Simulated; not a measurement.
**Mg on a two-dimensional sheet of Ge of the honeycomb type: a line through a two-coordinate scan**

One line of a two-coordinate grid on Mg on a two-dimensional sheet of Ge of the honeycomb type (8 atoms of substrate and one adsorbate in a 2 × 2 cell): position of Mg9 along the long diagonal of the hexagonal surface cell, from above Ge1 is varied, at height of Mg9 above the plane of Ge1 = 3.17 Å.

Computed with an electronic-structure code (DFT PBE+D3(BJ), scalar-relativistic, plane waves, PAW, unless a step's input says otherwise).

26 further runs of the same task are left out: 26 set aside as unsound or not needed. Runs told in other sessions of the task aren't counted.

### 1 The system as given

It takes space group P3m1 (No. 156, trigonal). The conventional cell has a = 8.045 Å, b = 8.045 Å, c = 17.684 Å, α = 90.00°, β = 90.00°, γ = 120.00°. Around Ge (site symmetry 3m) lie 3 Ge at 2.42 Å. Ge (site symmetry m) has 3 Ge at 2.42 Å in its first shell of neighbours. Around Mg (site symmetry 3m) lie 1 Ge at 3.17 Å.

As a file:

```
Ge Mg
1.0
     8.04538    0.00000    0.00000
    -4.02269    6.96750    0.00000
     0.00000    0.00000   17.68426
Ge Mg
8 1
Direct
  0.16667 0.33333 0.26488
  0.16667 0.83333 0.26488
  0.66667 0.33333 0.26488
  0.66667 0.83333 0.26488
  0.33333 0.16667 0.22619
  0.33333 0.66667 0.22619
  0.83333 0.16667 0.22619
  0.83333 0.66667 0.22619
  0.16667 0.33333 0.44414
```

This is the geometry of the first run shown, built on a cell relaxed beforehand with the same method.

### 2 Plan of the line

Atoms count from 1 in the order of the input.

Mg is moved along a line over the surface and along the normal, above a rigid substrate.

- position of Mg9 along the long diagonal of the hexagonal surface cell, from above Ge1: 9 values from 0.00 to 6.19 Å, periodic
- height of Mg9 above the plane of Ge1: 8 values from 0.75 to 4.37 Å

Nothing else is relaxed. Points are written as (first, second).

### 3 Grid point (0.00 Å, 3.17 Å)

A dipole layer in the vacuum cancels the field that periodic copies would set up if the slab's two faces differ.

Contents of input.yaml:

```yaml
crystal:
  lattice:
    - [8.0453790659, 0.0, 0.0]
    - [-4.0226895329, 6.9675026541, 0.0]
    - [0.0, 0.0, 17.6842610315]
  atoms:
    - { symbol: Ge, position: [0.1666666667, 0.3333333333, 0.2648830518] }
    - { symbol: Ge, position: [0.1666666667, 0.8333333333, 0.2648830518] }
    - { symbol: Ge, position: [0.6666666667, 0.3333333333, 0.2648830518] }
    - { symbol: Ge, position: [0.6666666667, 0.8333333333, 0.2648830518] }
    - { symbol: Ge, position: [0.3333333333, 0.1666666667, 0.2261898302] }
    - { symbol: Ge, position: [0.3333333333, 0.6666666667, 0.2261898302] }
    - { symbol: Ge, position: [0.8333333333, 0.1666666667, 0.2261898302] }
    - { symbol: Ge, position: [0.8333333333, 0.6666666667, 0.2261898302] }
    - { symbol: Mg, position: [0.1666666667, 0.3333333333, 0.4441384923] }
basis:
  ecutwfc: 420
kpoints:
  mp_grid: { grid: [6, 6, 1] }
hamiltonian:
  xc: pbe
  pseudopotentials: { kind: paw, paw: { folder: soft_1 } }
  dispersion: d3bj
scf:
  occupations: { method: gaussian, width: 0.1 }
output:
  forces: true
  eigenvalues: true
efield:
  axis: 3
  dipole_correction: true
  ramp_width: 0.04
```

Launch:

```sh
$ dft run input.yaml --threads 2 --pin off --max-ram 6144MiB --backend cpu --events-out ev --progress --plain --runs-dir out
```

The program printed, shortened:

```text
Warning: RAYON_NUM_THREADS=2 ignored (pool sized by the plan → 2); use --threads N
[...]
Pseudopotentials: kind: paw
Pseudopotential: Ge, paw, valence charge 14, recommended cutoff 420 eV (normal), <dir>
Pseudopotential: Mg, paw, valence charge 10, recommended cutoff 420 eV (normal), <dir>
Functional definition: PBE
[...]
Crystal: 9 atoms, lattice volume = 991.312 Å³
Basis set: ecut = 420 eV, 19469 PW (Γ), exchange–correlation on 108×108×240 points (8 copies of the dense FFT grid, shifted against one another)
Bands: 74, of which v1, the nominal top of the filled ones, is band 61 counted from 1 (60 counted from 0)
Symmetry: 6 space group operations
Space group: P3m1 (ITA 156), of the structure as read, at distance tolerance 1.0e-4 Å
k-points: 7 of 36 (time reversal used)
[...]
SCF iter   1: F=—  HF=-36281.580095 eV  |F-HF|=—  |Δ(HF+E_count)|=         —  Δρ=1.54e-2  dr2=1.00e1  ethr=3.10e-3  p=0.000 e·Å  D=1.17e-6 V/Å  ΔV_dip=-0.00 eV  dr2_dipole=2.05e0  V_vac-E_F(+/−)=4.97/4.97 eV  ⟨swp⟩=8.4  Hψ=2177  notcnv=0
[...]
SCF iter  11: F=-36280.176668 eV  HF=-36280.176668 eV  |F-HF|=5.82e-11  |Δ(HF+E_count)|=   5.39e-8  Δρ=8.89e-7  dr2=1.95e-8  ethr=8.20e-11  p=0.144 e·Å  D=2.62e-2 V/Å  ΔV_dip=-0.46 eV  dr2_dipole=1.59e-9  V_vac-E_F(+/−)=4.03/4.49 eV  ⟨swp⟩=15.7  Hψ=2898  notcnv=0
[...]
SCF converged after 11 iterations
Free energy (F): -36280.176668 eV
[...]
E sigma→0 (E₀):  -36280.174482 eV
Entropy (-TS):   -0.004372 eV (-0.486 meV/atom)
Fermi energy:    -1.700493 eV
Dipole field:    D = 0.026262 V/Å  (p = 0.143870 e·Å, saw-weighted, corrected)
Work function:   Φ+ = 4.0270 eV   Φ− = 4.4914 eV
Levels:          The Fermi level and band energies are counted from a zero that moves with the ramp; work functions are not
[...]
--- Forces (eV/Å), atoms counted from 1 ---
  atom   1  Ge     0.00000000    -0.00000000     0.30190943
  atom   2  Ge     0.04092781     0.02362968     0.04382743
  atom   3  Ge    -0.00000000    -0.04725937     0.04382743
  atom   4  Ge    -0.04092781     0.02362968     0.04382743
  atom   5  Ge     0.11761048    -0.06790244    -0.11090611
  atom   6  Ge     0.00000000     0.13580488    -0.11090611
  atom   7  Ge    -0.11761048    -0.06790244    -0.11090611
  atom   8  Ge    -0.00000000     0.00000000     0.03368423
[...]
--- Band table (eV; the first three rows and the last of 7) ---
[...]
```

Run time: 20 s. Hardware: 2 threads of Arm Neoverse V2, shared host; peak memory 1.3 GiB.

Read from this run: work function 4.03 eV (top face), 4.49 eV (bottom face); gap on the mesh 0.12 eV, too small against the smearing to count; dipole along +c 0.144 e·Å per cell.

### 4 The run at (0.77 Å, 3.17 Å)

Changes to input.yaml since step 3:

```diff
@@ -14,3 +14,3 @@
     - { symbol: Ge, position: [0.8333333333, 0.6666666667, 0.2261898302] }
-    - { symbol: Mg, position: [0.1666666667, 0.3333333333, 0.4441384923] }
+    - { symbol: Mg, position: [0.2222222222, 0.2777777778, 0.4441384923] }
 basis:
```

Launch:

```sh
$ dft run input.yaml --threads 2 --pin off --max-ram 6144MiB --backend cpu --events-out ev --progress --plain --runs-dir out
```

The program printed, shortened:

```text
Warning: RAYON_NUM_THREADS=2 ignored (pool sized by the plan → 2); use --threads N
[...]
Pseudopotentials: kind: paw
Pseudopotential: Ge, paw, valence charge 14, recommended cutoff 420 eV (normal), <dir>
Pseudopotential: Mg, paw, valence charge 10, recommended cutoff 420 eV (normal), <dir>
Functional definition: PBE
[...]
Crystal: 9 atoms, lattice volume = 991.312 Å³
Basis set: ecut = 420 eV, 19469 PW (Γ), exchange–correlation on 108×108×240 points (8 copies of the dense FFT grid, shifted against one another)
Bands: 74, of which v1, the nominal top of the filled ones, is band 61 counted from 1 (60 counted from 0)
Symmetry: 2 space group operations
Space group: Cm (ITA 8), of the structure as read, at distance tolerance 1.0e-4 Å
k-points: 13 of 36 (time reversal used)
[...]
SCF converged after 11 iterations
Free energy (F): -36280.159791 eV
[...]
E sigma→0 (E₀):  -36280.157775 eV
Entropy (-TS):   -0.004033 eV (-0.448 meV/atom)
Fermi energy:    -1.739010 eV
Dipole field:    D = 0.021362 V/Å  (p = 0.117029 e·Å, saw-weighted, corrected)
Work function:   Φ+ = 4.1110 eV   Φ− = 4.4887 eV
Levels:          The Fermi level and band energies are counted from a zero that moves with the ramp; work functions are not
[...]
--- Forces (eV/Å), atoms counted from 1 ---
  atom   1  Ge     0.00536646    -0.00309833     0.32475890
  atom   2  Ge     0.02850609     0.04131771     0.04095465
  atom   3  Ge    -0.02152914    -0.04534585     0.04095465
  atom   4  Ge    -0.03009228     0.01737379     0.05421174
  atom   5  Ge     0.14190080    -0.08192647    -0.15810144
  atom   6  Ge     0.00845855     0.09370014    -0.07761659
  atom   7  Ge    -0.07691742    -0.05417539    -0.07761659
  atom   8  Ge    -0.00847563     0.00489341     0.03775709
[...]
--- Band table (eV; the first three rows and the last of 13) ---
[...]
```

Wall time 34 s (2 threads of Arm Neoverse V2, shared host); peak memory 1.5 GiB.

From the log: work function 4.11 eV (top face), 4.49 eV (bottom face); gap on the mesh 0.14 eV, too small against the smearing to count; dipole along +c 0.117 e·Å per cell.

### 5 Point (1.55 Å, 3.17 Å)

Changes to input.yaml since step 4:

```diff
@@ -14,3 +14,3 @@
     - { symbol: Ge, position: [0.8333333333, 0.6666666667, 0.2261898302] }
-    - { symbol: Mg, position: [0.2222222222, 0.2777777778, 0.4441384923] }
+    - { symbol: Mg, position: [0.2777777778, 0.2222222222, 0.4441384923] }
 basis:
```

Launch:

```sh
$ dft run input.yaml --threads 2 --pin off --max-ram 6144MiB --backend cpu --events-out ev --progress --plain --runs-dir out
```

The program printed, shortened:

```text
Warning: RAYON_NUM_THREADS=2 ignored (pool sized by the plan → 2); use --threads N
[...]
Pseudopotentials: kind: paw
Pseudopotential: Ge, paw, valence charge 14, recommended cutoff 420 eV (normal), <dir>
Pseudopotential: Mg, paw, valence charge 10, recommended cutoff 420 eV (normal), <dir>
Functional definition: PBE
[...]
Crystal: 9 atoms, lattice volume = 991.312 Å³
Basis set: ecut = 420 eV, 19469 PW (Γ), exchange–correlation on 108×108×240 points (8 copies of the dense FFT grid, shifted against one another)
Bands: 74, of which v1, the nominal top of the filled ones, is band 61 counted from 1 (60 counted from 0)
Symmetry: 2 space group operations
Space group: Cm (ITA 8), of the structure as read, at distance tolerance 1.0e-4 Å
k-points: 13 of 36 (time reversal used)
[...]
SCF converged after 11 iterations
Free energy (F): -36280.088734 eV
[...]
E sigma→0 (E₀):  -36280.085991 eV
Entropy (-TS):   -0.005485 eV (-0.609 meV/atom)
Fermi energy:    -1.793576 eV
Dipole field:    D = 0.009588 V/Å  (p = 0.052524 e·Å, saw-weighted, corrected)
Work function:   Φ+ = 4.2771 eV   Φ− = 4.4467 eV
Levels:          The Fermi level and band energies are counted from a zero that moves with the ramp; work functions are not
[...]
--- Forces (eV/Å), atoms counted from 1 ---
  atom   1  Ge     0.01966570    -0.01135400     0.27877720
  atom   2  Ge     0.01404306     0.01662820     0.04527140
  atom   3  Ge    -0.00737892    -0.02047575     0.04527140
  atom   4  Ge    -0.00966146     0.00557805     0.06486641
  atom   5  Ge     0.10138288    -0.05853343    -0.16628750
  atom   6  Ge     0.00855265     0.03390726    -0.03948321
  atom   7  Ge    -0.02508823    -0.02436044    -0.03948321
  atom   8  Ge    -0.00730534     0.00421774     0.03381213
[...]
--- Band table (eV; the first three rows and the last of 13) ---
[...]
```

Run time: 40 s. Hardware: 2 threads of Arm Neoverse V2, shared host; peak memory 1.5 GiB.

This gives work function 4.28 eV (top face), 4.45 eV (bottom face); gap on the mesh 0.18 eV, too small against the smearing to count; dipole along +c 0.053 e·Å per cell.

### 6 Variant: scf.algorithm direct_min

Changes to input.yaml since step 5:

```diff
@@ -25,2 +25,3 @@
   occupations: { method: gaussian, width: 0.1 }
+  algorithm: direct_min
 output:
```

Launch:

```sh
$ dft run input.yaml --threads 2 --pin off --max-ram 6144MiB --backend cpu --events-out ev --progress --plain --runs-dir out
```

The program printed, shortened:

```text
Warning: RAYON_NUM_THREADS=2 ignored (pool sized by the plan → 2); use --threads N
[...]
Pseudopotentials: kind: paw
Pseudopotential: Ge, paw, valence charge 14, recommended cutoff 420 eV (normal), <dir>
Pseudopotential: Mg, paw, valence charge 10, recommended cutoff 420 eV (normal), <dir>
Functional definition: PBE
[...]
Crystal: 9 atoms, lattice volume = 991.312 Å³
Basis set: ecut = 420 eV, 19469 PW (Γ), exchange–correlation on 108×108×240 points (8 copies of the dense FFT grid, shifted against one another)
Bands: 74, of which v1, the nominal top of the filled ones, is band 61 counted from 1 (60 counted from 0)
Symmetry: 2 space group operations
Space group: Cm (ITA 8), of the structure as read, at distance tolerance 1.0e-4 Å
k-points: 13 of 36 (time reversal used)
[...]
Free energy (F): -36280.088734 eV
[...]
E sigma→0 (E₀):  -36280.085991 eV
Entropy (-TS):   -0.005485 eV (-0.609 meV/atom)
Fermi energy:    -1.793502 eV
Dipole field:    D = 0.009598 V/Å  (p = 0.052580 e·Å, saw-weighted, corrected)
Work function:   Φ+ = 4.2769 eV   Φ− = 4.4467 eV
Levels:          The Fermi level and band energies are counted from a zero that moves with the ramp; work functions are not
[...]
--- Forces (eV/Å), atoms counted from 1 ---
  atom   1  Ge     0.01965356    -0.01134699     0.27877307
  atom   2  Ge     0.01403387     0.01660507     0.04526497
  atom   3  Ge    -0.00736348    -0.02045622     0.04526497
  atom   4  Ge    -0.00964990     0.00557137     0.06487230
  atom   5  Ge     0.10137497    -0.05852887    -0.16628086
  atom   6  Ge     0.00854272     0.03389561    -0.03948991
  atom   7  Ge    -0.02508311    -0.02434602    -0.03948991
  atom   8  Ge    -0.00729837     0.00421372     0.03380080
[...]
--- Band table (eV; the first three rows and the last of 13) ---
[...]
```

It took 3.2 min on 2 threads of Arm Neoverse V2, shared host; peak memory 2.4 GiB.

| run | ending | energy change | gap (eV) | force (eV/Å) | cycles | time |
| --- | --- | --- | --- | --- | --- | --- |
| step 5 | converged | 0 | 0.18 | 0.28 | 11 | 40 s |
| variant | converged | 0.0 meV/atom | 0.18 | 0.28 | 8 | 3.2 min |

The changed solver doesn't alter the result here (within 0.5 meV/atom). Cost: 8 SCF cycles against 11, 3.2 min against 40 s.

[end of part 1 of 2]
